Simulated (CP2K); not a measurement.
**CH5BClN (SMILES CNBCl): PBE0/TZV2P-MOLOPT-PBE0-GTH (core potential)**

Aim: the energy change on altering one bond length of CH5BClN at PBE0/TZV2P-MOLOPT-PBE0-GTH (core potential), from 2 runs. 

The calculation is run with CP2K 2026.2.

## Step 1: The system as given

CH5BClN: 9 atoms, total charge 0, spin state singlet. As SMILES, `CNBCl`. The shape is that of a PBE0-D4/def2-TZVP optimisation. This is one conformer, not always the lowest.

Bond lengths: C1–N2 1.445 Å, N2–B3 1.381 Å, B3–Cl4 1.771 Å, C1–H5 1.094 Å, C1–H6 1.094 Å, C1–H7 1.090 Å, N2–H8 1.009 Å, B3–H9 1.192 Å. Some angles: C1–N2–B3 126.0°, N2–B3–Cl4 119.6°, C1–N2–H8 115.0°, B3–N2–H8 119.0°, N2–C1–H5 111.4°, N2–C1–H6 111.4°, N2–C1–H7 109.2°, N2–B3–H9 121.5°, Cl4–B3–H9 118.9°, H5–C1–H6 108.3°.

## Step 2: A single-point energy at PBE0/TZV2P-MOLOPT-PBE0-GTH (core potential)

job.inp

```
&GLOBAL
  PROJECT job
  RUN_TYPE ENERGY
  PRINT_LEVEL MEDIUM
&END GLOBAL

&FORCE_EVAL
  METHOD QUICKSTEP
  &DFT
    BASIS_SET_FILE_NAME BASIS_MOLOPT_UZH
    BASIS_SET_FILE_NAME BASIS_ADMM_UZH
    POTENTIAL_FILE_NAME POTENTIAL_UZH
    CHARGE 0
    MULTIPLICITY 1
    &QS
      METHOD GPW
      EPS_DEFAULT 1.0E-10
    &END QS
    &MGRID
      CUTOFF 400
      REL_CUTOFF 50
      NGRIDS 4
    &END MGRID
    &POISSON
      PERIODIC NONE
      POISSON_SOLVER MULTIPOLE
    &END POISSON
    &SCF
      SCF_GUESS ATOMIC
      EPS_SCF 1.0E-06
      MAX_SCF 100
      ADDED_MOS 10
      &DIAGONALIZATION
        ALGORITHM STANDARD
      &END DIAGONALIZATION
      &MIXING
        METHOD DIRECT_P_MIXING
        ALPHA 0.4
      &END MIXING
    &END SCF
    &XC
      &XC_FUNCTIONAL
        &PBE
          SCALE_X 0.75
          SCALE_C 1.0
        &END PBE
      &END XC_FUNCTIONAL
      &HF
        FRACTION 0.25
        &SCREENING
          EPS_SCHWARZ 1.0E-09
          SCREEN_ON_INITIAL_P F
        &END SCREENING
        &INTERACTION_POTENTIAL
          POTENTIAL_TYPE COULOMB
        &END INTERACTION_POTENTIAL
        &MEMORY
          MAX_MEMORY 1050
        &END MEMORY
      &END HF
    &END XC
    &AUXILIARY_DENSITY_MATRIX_METHOD
      ADMM_TYPE ADMMS
      EXCH_CORRECTION_FUNC PBEX
    &END AUXILIARY_DENSITY_MATRIX_METHOD
    &PRINT
      &MOMENTS
        PERIODIC F
        REFERENCE COM
        MAX_MOMENT 1
      &END MOMENTS
      &MO ON
        ENERGIES T
        OCCUPATION_NUMBERS T
        NDIGITS 6
        &EACH
          QS_SCF 0
        &END EACH
        ADD_LAST NUMERIC
      &END MO
      &HIRSHFELD OFF
      &END HIRSHFELD
    &END PRINT
  &END DFT
  &SUBSYS
    &CELL
      ABC [angstrom] 9.8 9.7 10.9
      PERIODIC NONE
    &END CELL
    &COORD
      SCALED T
      C    0.55963265   0.54844330   0.39288532
      N    0.46595918   0.47544330   0.47194037
      B    0.48093878   0.45593814   0.59670183
      Cl   0.35500000   0.36322680   0.67895872
      H    0.60013265   0.48117526   0.32104128
      H    0.51042857   0.63677320   0.34890367
      H    0.64500000   0.58636082   0.44732569
      H    0.38304082   0.43631959   0.42953670
      H    0.57713265   0.50020619   0.65083028
    &END COORD
    &KIND C
      BASIS_SET ORB TZV2P-MOLOPT-PBE0-GTH-q4
      BASIS_SET AUX_FIT admm-tzp-q4
      POTENTIAL GTH-PBE0-q4
    &END KIND
    &KIND N
      BASIS_SET ORB TZV2P-MOLOPT-PBE0-GTH-q5
      BASIS_SET AUX_FIT admm-tzp-q5
      POTENTIAL GTH-PBE0-q5
    &END KIND
    &KIND B
      BASIS_SET ORB TZV2P-MOLOPT-PBE0-GTH-q3
      BASIS_SET AUX_FIT admm-tzp-q3
      POTENTIAL GTH-PBE0-q3
    &END KIND
    &KIND Cl
      BASIS_SET ORB TZV2P-MOLOPT-PBE0-GTH-q7
      BASIS_SET AUX_FIT admm-tzp-q7
      POTENTIAL GTH-PBE0-q7
    &END KIND
    &KIND H
      BASIS_SET ORB TZV2P-MOLOPT-PBE0-GTH-q1
      BASIS_SET AUX_FIT admm-tzp-q1
      POTENTIAL GTH-PBE0-q1
    &END KIND
  &END SUBSYS
&END FORCE_EVAL
```

Run with:

```console
OMP_NUM_THREADS=1 cp2k.psmp job.inp > job.out
```

The log of the run:

```text
CP2K| version string:                                       CP2K version 2026.2
 CP2K| Input file name                                                   job.inp

 GLOBAL| Basis set file name                                    BASIS_MOLOPT_UZH
 GLOBAL| Potential file name                                       POTENTIAL_UZH
 GLOBAL| Coordinate file name                                      __STD_INPUT__
 GLOBAL| Method name                                                        CP2K
 GLOBAL| Project name                                                        job
 GLOBAL| Run type                                                         ENERGY
 GLOBAL| FFT library                                                       FFTW3
 GLOBAL| Diagonalization library                                       ScaLAPACK
 GLOBAL| Global print level                                               MEDIUM
 GLOBAL| Total number of message passing processes                             1
 GLOBAL| Number of threads for this process                                    1
 GLOBAL| CPU model name                     Intel(R) Xeon(R) Processor @ 2.70GHz

 CELL| Volume [angstrom^3]:                                          1036.154000
 CELL| Vector a [angstrom]:       9.800     0.000     0.000   |a| =     9.800000
 CELL| Vector b [angstrom]:       0.000     9.700     0.000   |b| =     9.700000
 CELL| Vector c [angstrom]:       0.000     0.000    10.900   |c| =    10.900000
 CELL| Angle (b,c), alpha [degree]:                                    90.000000
 CELL| Angle (a,c), beta  [degree]:                                    90.000000
 CELL| Angle (a,b), gamma [degree]:                                    90.000000
 CELL| Numerically orthorhombic:                                             YES
 CELL| Periodicity                                                          NONE

 GENERATE|  Preliminary Number of Bonds generated:                             0
 GENERATE|  Achieved consistency in connectivity generation.

 PW_GRID| Information for grid number                                          1
 PW_GRID| Cutoff [a.u.]                                                     26.8
 PW_GRID| spherical cutoff:                                                   NO
 PW_GRID|   Bounds   1              0      49                Points:          50
 PW_GRID|   Bounds   2              0      49                Points:          50
 PW_GRID|   Bounds   3              0      49                Points:          50
 PW_GRID| Volume element (a.u.^3)  0.5594E-01     Volume (a.u.^3)      6992.3139
 PW_GRID| Grid span                                                    HALFSPACE

 DFT| Spin restricted Kohn-Sham (RKS) calculation                            RKS
 DFT| Multiplicity                                                             1
 DFT| Number of spin states                                                    1
 DFT| Charge                                                                   0
 DFT| Self-interaction correction (SIC)                                       NO
 DFT| Cutoffs: density                                              1.000000E-10
 DFT|          gradient                                             1.000000E-10
 DFT|          tau                                                  1.000000E-10
 DFT|          cutoff_smoothing_range                               0.000000E+00
 DFT| XC density smoothing                                                  NONE
 DFT| XC derivatives                                                          PW

 FUNCTIONAL| PBE:

 QS| Method:                                                                 GPW
 QS| Density plane wave grid type                        NON-SPHERICAL FULLSPACE
 QS| Number of grid levels:                                                    4
 QS| Density cutoff [a.u.]:                                                200.0
 QS| Multi grid cutoff [a.u.]: 1) grid level                               200.0
 QS|                           2) grid level                                66.7
 QS|                           3) grid level                                22.2
 QS|                           4) grid level                                 7.4
 QS| Grid level progression factor:                                          3.0
 QS| Relative density cutoff [a.u.]:                                        25.0
 QS| Interaction thresholds: eps_pgf_orb:                                1.0E-05
 QS|                         eps_filter_matrix:                          0.0E+00
 QS|                         eps_core_charge:                            1.0E-12
 QS|                         eps_rho_gspace:                             1.0E-10
 QS|                         eps_rho_rspace:                             1.0E-10
 QS|                         eps_gvg_rspace:                             1.0E-05
 QS|                         eps_ppl:                                    1.0E-02
 QS|                         eps_ppnl:                                   1.0E-07

 ADMM| Specific ADMM type specified                                        ADMMS
 ADMM| Density matrix purification method                                   NONE
 ADMM| Orbital projection with charge constrain
 ADMM| Use Merlot (2014) scaling model
 ADMM| eps_filter                                                0.000000000
 ADMM| Exchange functional in correction term                               PBEX

 ATOMIC KIND INFORMATION

  1. Atomic kind: C                                     Number of atoms:       1

     Orbital Basis Set                                  TZV2P-MOLOPT-PBE0-GTH-q4

[... 233 lines left out ...]
  Step     Update method      Time    Convergence         Total energy    Change
[... 1 line left out ...]
  Decoupling Energy:                                               0.0211247399
[... 1 line left out ...]
 POWELL| Error in trust region
 POWELL| Error in trust region
[... 2 lines left out ...]
  Decoupling Energy:                                               0.0046828616
[... 1 line left out ...]
  Decoupling Energy:                                               0.0008327917
[... 1 line left out ...]
  Decoupling Energy:                                               0.0002037496
[... 1 line left out ...]
  Decoupling Energy:                                               0.0001123464
[... 1 line left out ...]
  Decoupling Energy:                                               0.0000979903
[... 1 line left out ...]
  Decoupling Energy:                                               0.0000947179
[... 1 line left out ...]
  Decoupling Energy:                                               0.0000937019
[... 1 line left out ...]
  Decoupling Energy:                                               0.0000935443
[... 1 line left out ...]
  Decoupling Energy:                                               0.0000940587
[... 1 line left out ...]
  Decoupling Energy:                                               0.0000938064
[... 1 line left out ...]
  Decoupling Energy:                                               0.0000936297
[... 1 line left out ...]
  Decoupling Energy:                                               0.0000936868
[... 1 line left out ...]
  Decoupling Energy:                                               0.0000936649
[... 1 line left out ...]
  Decoupling Energy:                                               0.0000936715
[... 1 line left out ...]
  Decoupling Energy:                                               0.0000936687
[... 2 lines left out ...]
  *** SCF run converged in    16 steps ***

  Electronic density on regular grids:        -24.0000000000        0.0000000000
  Core density on regular grids:               23.9999999980       -0.0000000020
  Total charge density on r-space grids:       -0.0000000020
  Total charge density g-space grids:          -0.0000000020

  Overlap energy of the core charge distribution:               0.00000245498840
  Self energy of the core charge distribution:                -84.93166381631698
  Core Hamiltonian energy:                                     23.82063858222169
  Hartree energy:                                              34.70734470976880
  Exchange-correlation energy:                                 -7.77704292334011
  Hartree-Fock Exchange energy:                                -2.32091030347495

  Total energy:                                               -36.50163129615314

 MO| EIGENVALUES AND OCCUPATION NUMBERS
 MO|
 MO|  Index      Eigenvalue [a.u.]        Eigenvalue [eV]             Occupation
 MO|      1              -0.944130             -25.691088               2.000000
 MO|      2              -0.845092             -22.996120               2.000000
 MO|      3              -0.711851             -19.370440               2.000000
[... 18 lines of this table left out ...]
 MO|     22               0.182942               4.978112               0.000000
 MO| Sum:                                                              24.000000
 MO| E(Fermi):           -0.284692 a.u.         -7.746868 eV
 MO| Band gap:            0.293085 a.u.          7.975238 eV

 !-----------------------------------------------------------------------------!
                     Mulliken Population Analysis

 #  Atom  Element  Kind  Atomic population                           Net charge
       1     C        1          4.045758                             -0.045758
       2     N        2          5.106607                             -0.106607
       3     B        3          2.781055                              0.218945
[... 5 lines of this table left out ...]
       9     H        5          1.038566                             -0.038566
 # Total charge                             24.000000                 -0.000000

 !-----------------------------------------------------------------------------!

 ELECTRIC/MAGNETIC MOMENTS
  Reference Point [Bohr]              8.08847457      7.99274340     11.73907875
  Charges
    Electronic=    -24.00000000    Core=    24.00000000    Total=     0.00000000
  Dipoles are based on the traditional operator.
  Dipole moment [Debye]
    X=  0.7256154E+00 Y=  0.9648463E+00 Z= -0.2670445E+01  Total=      2.9306520

 ENERGY| Total FORCE_EVAL ( QS ) energy [hartree]            -36.501631296153136

 MEMORY| Estimated peak process memory [MiB]                                1053

 -------------------------------------------------------------------------------
 ----                             MULTIGRID INFO                            ----
 -------------------------------------------------------------------------------
 count for grid        1:          75099          cutoff [a.u.]          200.00
 count for grid        2:          56651          cutoff [a.u.]           66.67
 count for grid        3:          32142          cutoff [a.u.]           22.22
 count for grid        4:           8013          cutoff [a.u.]            7.41
 total gridlevel count  :         171905

 -------------------------------------------------------------------------------
 -                                                                             -
 -                                T I M I N G                                  -
 -                                                                             -
 -------------------------------------------------------------------------------
 SUBROUTINE                       CALLS  ASD         SELF TIME        TOTAL TIME
                                MAXIMUM       AVERAGE  MAXIMUM  AVERAGE  MAXIMUM
 CP2K                                 1  1.0    0.031    0.031   69.110   69.110
 qs_energies                          1  2.0    0.000    0.000   68.015   68.015
 scf_env_do_scf                       1  3.0    0.000    0.000   67.357   67.357
 scf_env_do_scf_inner_loop           16  4.0    0.002    0.002   67.357   67.357
 qs_ks_update_qs_env                 16  5.0    0.000    0.000   61.924   61.924
 rebuild_ks_matrix                   16  6.0    0.000    0.000   61.921   61.921
 qs_ks_build_kohn_sham_matrix        16  7.0    0.005    0.005   61.921   61.921
 qs_vxc_create                       32  8.0    0.002    0.002   40.311   40.311
 xc_vxc_pw_create                    32  9.0    0.599    0.599   40.309   40.309
 fft_wrap_pw1pw2                    534 10.8    0.019    0.019   34.912   34.912
 fft_wrap_pw1pw2_200                339 12.2    0.793    0.793   33.795   33.795
 xc_pw_derive                       192 11.0    0.006    0.006   23.258   23.258
 xc_rho_set_and_dset_create          32 10.0    0.606    0.606   23.150   23.150
 fft3d_s                            535 12.8   16.670   16.670   16.699   16.699
 xc_pw_divergence                    32 10.0    0.003    0.003   16.142   16.142
 -------------------------------------------------------------------------------

 -------------------------------------------------------------------------------
```

Wall time 70 s (1 thread of Intel Xeon at 2.70GHz, shared host); peak memory 1 GiB.

[end of part 1 of 2]
